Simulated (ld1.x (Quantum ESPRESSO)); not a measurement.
# Pseudopotential generation for Pb: PAW, PBE, part 2 of 2

Task: generate the file, and judge it by its errors in other configurations, its logarithmic derivatives, its ghosts and its cutoff.

ld1.x (Quantum ESPRESSO) 7.5; PBE, scalar-relativistic. Step numbers count through all parts.

### 3 Transferability test

Contents of Pb.test.in:

```
 &input
   title='Pb', zed=82., rel=1, dft='PBE', iswitch=2,
   config='[Xe] 4f14 5d10 5f-2 6s2 6p0'
 /
 &test
   file_pseudo='Pb.UPF', nconf=8,
   configts(1)='5d10 6s2 6p0',
   configts(2)='5d10 6s2 6p2',
   configts(3)='5d10 6s2 6p1',
   configts(4)='5d10 6s1 6p0',
   configts(5)='5d10 6s1 6p2',
   configts(6)='5d10 6s0 6p0',
   configts(7)='5d9 6s2 6p3',
   configts(8)='5d10 6s1 6p3'
 /
```

Command:

```console
$ ld1.x < Pb.test.in > Pb.test.out
```

Pb.test.out, the pseudopotential blocks, each with the warnings that came before it:

```text
     ---------------------- Testing the pseudopotential ----------------------

     Pb
     scalar relativistic calculation

     atomic number is 82.00   valence charge is 14.00
     dft =SLA  PW   PBX  PBC   lsd =0 sic =0 latt =0  beta=0.20 tr2=1.0E-14
     mesh =1281 r(mesh) =  98.81810 xmin = -7.00 dx = 0.01250

     n l     nl             e AE (Ry)        e PS (Ry)    De AE-PS (Ry)
     3 2     5D   1(10.00)       -2.78165       -2.78165       -0.00000
     1 0     6S   1( 2.00)       -2.01698       -2.01698       -0.00000
     2 1     6P   1( 0.00)       -1.26226       -1.26227        0.00000

     eps = 2.5E-15  iter =  3

     Etot =  -41762.353306 Ry,  -20881.176653 Ha, -568205.763176 eV
     Etotps =  -868.824489 Ry,    -434.412245 Ha,  -11820.959376 eV

     Ekin =     258.261628 Ry,     129.130814 Ha,    3513.828452 eV
     Encl =    -446.293923 Ry,    -223.146962 Ha,   -6072.138159 eV
     Ehrt =      91.140820 Ry,      45.570410 Ha,    1240.034031 eV
     Ecxc =    -771.933014 Ry,    -385.966507 Ha,  -10502.683700 eV
     (Ecc =     -35.227692 Ry,     -17.613846 Ha,    -479.297163 eV)

     ---------------------- End of pseudopotential test ----------------------

     ---------------------- Testing the pseudopotential ----------------------

     Pb
     scalar relativistic calculation

     atomic number is 82.00   valence charge is 14.00
     dft =SLA  PW   PBX  PBC   lsd =0 sic =0 latt =0  beta=0.20 tr2=1.0E-14
     mesh =1281 r(mesh) =  98.81810 xmin = -7.00 dx = 0.01250

     n l     nl             e AE (Ry)        e PS (Ry)    De AE-PS (Ry)
     3 2     5D   1(10.00)       -1.55649       -1.55669        0.00020
     1 0     6S   1( 2.00)       -0.88491       -0.88535        0.00044
     2 1     6P   1( 2.00)       -0.25706       -0.25722        0.00016

     eps = 6.1E-15  iter = 23

     Etot =  -41763.824751 Ry,  -20881.912375 Ha, -568225.783202 eV
     Etotps =  -870.296877 Ry,    -435.148439 Ha,  -11840.992239 eV
     dEtot_ae =      -1.471445 Ry
     dEtot_ps =      -1.472388 Ry,   Delta E=       0.000943 Ry

     Ekin =     259.563752 Ry,     129.781876 Ha,    3531.544754 eV
     Encl =    -463.954316 Ry,    -231.977158 Ha,   -6312.420040 eV
     Ehrt =     106.876003 Ry,      53.438002 Ha,    1454.122104 eV
     Ecxc =    -772.782317 Ry,    -386.391159 Ha,  -10514.239057 eV
     (Ecc =     -35.227692 Ry,     -17.613846 Ha,    -479.297163 eV)

     ---------------------- End of pseudopotential test ----------------------

     ---------------------- Testing the pseudopotential ----------------------

     Pb
     scalar relativistic calculation

     atomic number is 82.00   valence charge is 14.00
     dft =SLA  PW   PBX  PBC   lsd =0 sic =0 latt =0  beta=0.20 tr2=1.0E-14
     mesh =1281 r(mesh) =  98.81810 xmin = -7.00 dx = 0.01250

     n l     nl             e AE (Ry)        e PS (Ry)    De AE-PS (Ry)
     3 2     5D   1(10.00)       -2.12059       -2.12063        0.00004
     1 0     6S   1( 2.00)       -1.41319       -1.41346        0.00027
     2 1     6P   1( 1.00)       -0.72442       -0.72457        0.00015

     eps = 1.2E-15  iter = 14

     Etot =  -41763.341467 Ry,  -20881.670733 Ha, -568219.207784 eV
     Etotps =  -869.813203 Ry,    -434.906601 Ha,  -11834.411511 eV
     dEtot_ae =      -0.988160 Ry
     dEtot_ps =      -0.988714 Ry,   Delta E=       0.000553 Ry

     Ekin =     259.221494 Ry,     129.610747 Ha,    3526.888102 eV
     Encl =    -456.003870 Ry,    -228.001935 Ha,   -6204.248716 eV
     Ehrt =      99.363106 Ry,      49.681553 Ha,    1351.903925 eV
     Ecxc =    -772.393933 Ry,    -386.196966 Ha,  -10508.954822 eV
     (Ecc =     -35.227692 Ry,     -17.613846 Ha,    -479.297163 eV)

     ---------------------- End of pseudopotential test ----------------------

     ---------------------- Testing the pseudopotential ----------------------

     Pb
     scalar relativistic calculation

     atomic number is 82.00   valence charge is 14.00
     dft =SLA  PW   PBX  PBC   lsd =0 sic =0 latt =0  beta=0.20 tr2=1.0E-14
     mesh =1281 r(mesh) =  98.81810 xmin = -7.00 dx = 0.01250

     n l     nl             e AE (Ry)        e PS (Ry)    De AE-PS (Ry)
     3 2     5D   1(10.00)       -3.63340       -3.63592        0.00252
     1 0     6S   1( 1.00)       -2.75538       -2.75560        0.00022
     2 1     6P   1( 0.00)       -1.91770       -1.91778        0.00007

     eps = 3.7E-15  iter = 10

     Etot =  -41759.971226 Ry,  -20879.985613 Ha, -568173.353323 eV
     Etotps =  -866.441568 Ry,    -433.220784 Ha,  -11788.538086 eV
     dEtot_ae =       2.382080 Ry
     dEtot_ps =       2.382921 Ry,   Delta E=      -0.000841 Ry

     Ekin =     254.928927 Ry,     127.464463 Ha,    3468.484747 eV
     Encl =    -431.445397 Ry,    -215.722698 Ha,   -5870.113665 eV
     Ehrt =      81.287415 Ry,      40.643707 Ha,    1105.971617 eV
     Ecxc =    -771.212513 Ry,    -385.606256 Ha,  -10492.880784 eV
     (Ecc =     -35.227692 Ry,     -17.613846 Ha,    -479.297163 eV)

     ---------------------- End of pseudopotential test ----------------------

     ---------------------- Testing the pseudopotential ----------------------

     Pb
     scalar relativistic calculation

     atomic number is 82.00   valence charge is 14.00
     dft =SLA  PW   PBX  PBC   lsd =0 sic =0 latt =0  beta=0.20 tr2=1.0E-14
     mesh =1281 r(mesh) =  98.81810 xmin = -7.00 dx = 0.01250

     n l     nl             e AE (Ry)        e PS (Ry)    De AE-PS (Ry)
     3 2     5D   1(10.00)       -2.24735       -2.24839        0.00103
     1 0     6S   1( 1.00)       -1.49779       -1.49787        0.00007
     2 1     6P   1( 2.00)       -0.78619       -0.78620        0.00001

     eps = 2.9E-15  iter = 15

     Etot =  -41762.641217 Ry,  -20881.320608 Ha, -568209.680404 eV
     Etotps =  -869.112740 Ry,    -434.556370 Ha,  -11824.881236 eV
     dEtot_ae =      -0.287911 Ry
     dEtot_ps =      -0.288251 Ry,   Delta E=       0.000340 Ry

     Ekin =     258.067477 Ry,     129.033739 Ha,    3511.186897 eV
     Encl =    -452.785217 Ry,    -226.392608 Ha,   -6160.456712 eV
     Ehrt =      97.811746 Ry,      48.905873 Ha,    1330.796597 eV
     Ecxc =    -772.206746 Ry,    -386.103373 Ha,  -10506.408018 eV
     (Ecc =     -35.227692 Ry,     -17.613846 Ha,    -479.297163 eV)

     ---------------------- End of pseudopotential test ----------------------

     BEWARE! Errors in PS-KS equations
     Warning: n=1, l=0 expected 0 nodes, found 3
     Warning: n=2, l=1 expected 0 nodes, found 3
     Warning: n=3, l=2 expected 0 nodes, found 1
     ---------------------- Testing the pseudopotential ----------------------

     Pb
     scalar relativistic calculation

     atomic number is 82.00   valence charge is 14.00
     dft =SLA  PW   PBX  PBC   lsd =0 sic =0 latt =0  beta=0.20 tr2=1.0E-14
     mesh =1281 r(mesh) =  98.81810 xmin = -7.00 dx = 0.01250

     n l     nl             e AE (Ry)        e PS (Ry)    De AE-PS (Ry)
     3 2     5D   1(10.00)       -4.53253       -4.53253        0.00000
     1 0     6S   1( 0.00)       -3.52955       -3.52955        0.00000
     2 1     6P   1( 0.00)       -2.61115       -2.61115        0.00000

     eps = 7.0E-30  iter =  3

     Etot =  -41756.832614 Ry,  -20878.416307 Ha, -568130.650328 eV
     Etotps =  -793.477861 Ry,    -396.738931 Ha,  -10795.816282 eV
     dEtot_ae =       5.520693 Ry
     dEtot_ps =      75.346628 Ry,   Delta E=     -69.825935 Ry

     Ekin =     -45.325335 Ry,     -22.662668 Ha,    -616.682601 eV
     Encl =       0.000000 Ry,       0.000000 Ha,       0.000000 eV
     Ehrt =       0.000000 Ry,       0.000000 Ha,       0.000000 eV
     Ecxc =    -748.152526 Ry,    -374.076263 Ha,  -10179.133682 eV
     (Ecc =     -35.227692 Ry,     -17.613846 Ha,    -479.297163 eV)

     ---------------------- End of pseudopotential test ----------------------
```

3 tests gave no usable energy difference (5d10 6s0 6p0; 5d9 6s2 6p3; 5d10 6s1 6p3); the test run stopped with "negative rho".

Excitation and ionisation energies from 5d10 6s2 6p0, with the error of the potential.

| valence configuration | charge | ΔE all-electron (eV) | error AE − PS (meV) |
| --- | --- | --- | --- |
| 5d10 6s2 6p2 | 0 | -20.020 | +13 |
| 5d10 6s2 6p1 | +1 | -13.445 | +7.5 |
| 5d10 6s1 6p0 | +3 | 32.410 | -11 |
| 5d10 6s1 6p2 | +1 | -3.917 | +4.6 |

### 4 Scattering by logarithmic derivatives

Taken from the files of the generation run. The phase is arctan(r·u′/u) with u = r·R, unwrapped, with energies in Ry. A pole is an energy at which the radial function vanishes at the test radius. The pseudo phase is shifted by a multiple of π to meet the all-electron one at the reference energy. Levels narrower than the energy grid can be missing from the poles. The last column is the largest difference on the grid between −1 and +1 Ry.

| channel | radius (bohr) | reference (Ry) | poles AE | poles PS | window around the reference with phases within 0.05 rad (Ry) | largest difference near zero (rad) |
| --- | --- | --- | --- | --- | --- | --- |
| s | 3.12 | -2.02 | -1.56, 4.09 | -1.56, 3.91, 4.98 | below 0.3 | 0.176 |
| p | 3.12 | -1.26 | -0.27 | -0.27, 4.45 | below 2.1 | 0.000 |
| d | 3.12 | -2.78 | -2.74, 1.81 | -2.74, 1.77 | below 3.9 | 0.008 |
| f | 3.12 | 0.50 | 1.07 | 1.08 | below 2.1 | 0.010 |

Phases (rad) along the scan:

| E (Ry) | s AE | s PS | f AE | f PS |
| --- | --- | --- | --- | --- |
| -5.00 | 1.388 | 1.387 | 1.422 | 1.422 |
| -4.48 | 1.369 | 1.367 | 1.413 | 1.413 |
| -3.96 | 1.340 | 1.338 | 1.402 | 1.402 |
| -3.44 | 1.293 | 1.290 | 1.389 | 1.389 |
| -2.92 | 1.187 | 1.182 | 1.371 | 1.372 |
| -2.40 | 0.615 | 0.604 | 1.348 | 1.349 |
| -1.88 | -1.380 | -1.381 | 1.315 | 1.315 |
| -1.36 | -1.630 | -1.633 | 1.260 | 1.261 |
| -0.84 | -1.733 | -1.741 | 1.151 | 1.153 |
| -0.32 | -1.834 | -1.849 | 0.807 | 0.813 |
| 0.20 | -2.005 | -2.041 | -0.776 | -0.773 |
| 0.72 | -2.503 | -2.632 | -1.436 | -1.435 |
| 1.24 | -3.819 | -3.916 | -1.620 | -1.615 |
| 1.76 | -4.359 | -4.376 | -1.760 | -1.742 |
| 2.28 | -4.528 | -4.531 | -2.020 | -1.930 |
| 2.80 | -4.610 | -4.610 | -3.313 | -2.572 |
| 3.32 | -4.660 | -4.661 | -4.348 | -4.053 |
| 3.84 | -4.697 | -4.706 | -4.551 | -4.438 |
| 4.36 | -4.728 | -4.841 | -4.636 | -4.564 |
| 4.88 | -4.757 | -7.843 | -4.689 | -4.629 |

### 5 Plane-wave convergence, by spherical Bessel functions

A separate test, outside the generator: the pseudo-atom's Hamiltonian at the reference potential is diagonalised in spherical Bessel functions j_l(qr) that vanish at 20 bohr, with q² up to the cutoff.

All-electron valence levels (Ry): 6s -2.0170, 6p -1.2623, 5d -2.7816. The lowest levels of each channel (Ry) by cutoff; the last column sums, over occupied levels, occupation times the distance from the level at 400 Ry. A positive value at high cutoff is not a bound level.

| cutoff (Ry) | s #1 | p #1 | d #1 | f #1 | Σ f·Δε (mRy) |
| --- | --- | --- | --- | --- | --- |
| 8 | -2.0171 | -1.2621 | -2.5709 | -0.3111 | 2107.3 |
| 10 | -2.0171 | -1.2624 | -2.6845 | -0.3131 | 971.6 |
| 15 | -2.0171 | -1.2625 | -2.7660 | -0.3162 | 156.5 |
| 18 | -2.0171 | -1.2625 | -2.7790 | -0.3167 | 26.6 |
| 21 | -2.0171 | -1.2625 | -2.7809 | -0.3169 | 7.5 |
| 25 | -2.0171 | -1.2625 | -2.7811 | -0.3169 | 5.3 |
| 30 | -2.0171 | -1.2625 | -2.7813 | -0.3169 | 3.6 |
| 35 | -2.0171 | -1.2625 | -2.7816 | -0.3169 | 0.9 |
| 40 | -2.0171 | -1.2625 | -2.7816 | -0.3169 | 0.6 |
| 45 | -2.0171 | -1.2625 | -2.7816 | -0.3169 | 0.6 |
| 400 | -2.0171 | -1.2625 | -2.7817 | -0.3169 | 0.0 |

The sum stays within 10 mRy from 21 Ry and within 1 mRy from 35 Ry. The sum leaves out empty levels, which can need more. Ghost test: no level below the all-electron spectrum of its channel (s, p, d, f tested).

### 6 Outcome

The summary covers parts 1 to 2.

| quantity | value |
| --- | --- |
| cutoffs for 10 and 1 mRy, occupied levels | 21 Ry and 35 Ry |
| bound ghosts | none found |
| largest test error (AE − PS) | +13 meV, for 5d10 6s2 6p2 (3 tests unsolved) |
| largest phase difference near zero energy, channels read | 0.176 rad |
| lowest eigenvalue of the overlap (Bessel basis) | 0.117 (s) |
| density cutoff estimated by the generator | 131 Ry |

In words: By total energies transferability is good where solved: the largest error is 13 meV on 20.0 eV, for 5d10 6s2 6p2. The test run broke off, so later configurations gave nothing; the verdict rests on few tests. By its cutoff, 21 Ry for the looser tolerance, it is soft on the atom at that tolerance. The slowest occupied level is 5d: taken alone it needs 21 Ry to come within 1 mRy, against 6 Ry or less for 6s. No bound ghost shows below the valence levels. Near zero energy the largest phase difference among the channels read is 0.18 rad, in the s channel. These are tests on the free atom; a crystal test is still owed.

The calculation behind this took 1.8 s on one thread of Arm Neoverse V2. The machine was shared with other jobs.
